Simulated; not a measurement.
# BH₃S₂O: two torsions

How does the energy of BH₃OS₂, SMILES OBSS change over two coordinates at once? A grid of runs gives the map.

Computed with an electronic-structure code. Level: RKS r2SCAN0-D4/def2-TZVP.

## Step 1: Where the work starts

SMILES `OBSS`, 7 atoms, charge 0, spin multiplicity 1.

Atoms are counted from 1 here; the program's logs count them from 0.

Bond lengths: O1–B2 1.360 Å, O1–H5 0.976 Å, B2–S3 1.833 Å, B2–H6 1.212 Å, S3–S4 2.112 Å, S4–H7 1.367 Å. Angles: B2–O1–H5 114.9°, O1–B2–S3 120.5°, O1–B2–H6 118.6°, S3–B2–H6 120.9°, B2–S3–S4 102.8°, S3–S4–H7 96.5°.

Coordinates:

```mol
BH3OS2
  3D, bonds by distance, orders not assigned

  7  6  0  0  0  0  0  0  0  0999 V2000
   -0.9537    1.8276   -0.0925 O   0  0
   -0.2624    0.7161    0.2768 B   0  0
   -0.4117   -0.8360   -0.6860 S   0  0
    0.7709   -2.1893    0.4226 S   0  0
   -1.5202    1.7161   -0.8789 H   0  0
    0.4560    0.7768    1.2516 H   0  0
    1.9211   -2.0113   -0.2935 H   0  0
  1  2  8  0
  1  5  8  0
  2  3  8  0
  2  6  8  0
  3  4  8  0
  4  7  8  0
M  END
```

This geometry comes from a loose relaxation at PBE in a small basis, which is not shown.

## Step 3: Plan of the scan

- dihedral H5–O1–B2–S3: 10 values from −180 to 144 °, periodic
- dihedral B2–S3–S4–H7: 10 values from −180 to 144 °, periodic

Nothing else is relaxed (all other coordinates rigid). Energies count from the relaxed molecule at the same level.

(The set-up runs are not shown.)

## Step 4: Point dihedral H5–O1–B2–S3 = −108°, dihedral B2–S3–S4–H7 = 72°

input.yaml reads:

```yaml
crystal:
  periodic: [false, false, false]
  atoms:
    - { symbol: O, position_ang: [-0.944888, 1.80229, -0.100618] }
    - { symbol: B, position_ang: [-0.257225, 0.712297, 0.286212] }
    - { symbol: S, position_ang: [-0.75092, -0.189904, 1.786293] }
    - { symbol: S, position_ang: [0.661488, -1.673329, 1.935506] }
    - { symbol: H, position_ang: [-1.493695, 1.697554, -0.877393] }
    - { symbol: H, position_ang: [0.671913, 0.347534, -0.355231] }
    - { symbol: H, position_ang: [1.689699, -0.898922, 2.304748] }
basis:
  gaussian: { orbitals: def2-TZVP }
hamiltonian:
  xc: { name: r2SCAN0 }
  dispersion: d4
output:
  forces: true
```

Launch:

```console
dft run input.yaml --threads 1 --pin off --max-ram 2560MiB --backend cpu --events-out ev --progress --plain --runs-dir out
```

Further runs follow: all other points of the grid.

Q: Predict the outcome of this session. Wanted: lowest point; highest computed point; dipole moment.

As calculated:

| quantity | value |
| --- | --- |
| lowest point | dihedral H5–O1–B2–S3 = 0°, dihedral B2–S3–S4–H7 = −108°, 0.9 kJ/mol |
| highest computed point | dihedral H5–O1–B2–S3 = 108°, dihedral B2–S3–S4–H7 = 0°, 54.8 kJ/mol above the lowest |
| dipole moment (D) | 0.64 at dihedral H5–O1–B2–S3 = 36°, dihedral B2–S3–S4–H7 = −72° to 2.97 at dihedral H5–O1–B2–S3 = −180°, dihedral B2–S3–S4–H7 = 0°; 1.36 at the lowest point |
| time for the whole task | 11 min on 1 thread, shared host |

In words: The lowest computed point is at dihedral H5–O1–B2–S3 = 0°, dihedral B2–S3–S4–H7 = −108°, 0.9 kJ/mol from the relaxed molecule at the same level; the map holds 2 wells of about this depth. A higher local minimum lies near dihedral H5–O1–B2–S3 = −180°, dihedral B2–S3–S4–H7 = −108° (2.1 kJ/mol above the lowest at that grid point). The highest computed point, dihedral H5–O1–B2–S3 = 108°, dihedral B2–S3–S4–H7 = 0°, lies 54.8 kJ/mol above the lowest. On the interpolated surface the easiest way out of the lowest well to the well at dihedral H5–O1–B2–S3 = 0°, dihedral B2–S3–S4–H7 = 108° passes a barrier of about 16 kJ/mol. Round the minimum the two coordinates are nearly uncoupled.

Hardware for the timed run behind this: one thread of Intel Xeon Platinum 8488C (Sapphire Rapids). The machine was shared, and the program was a development build.
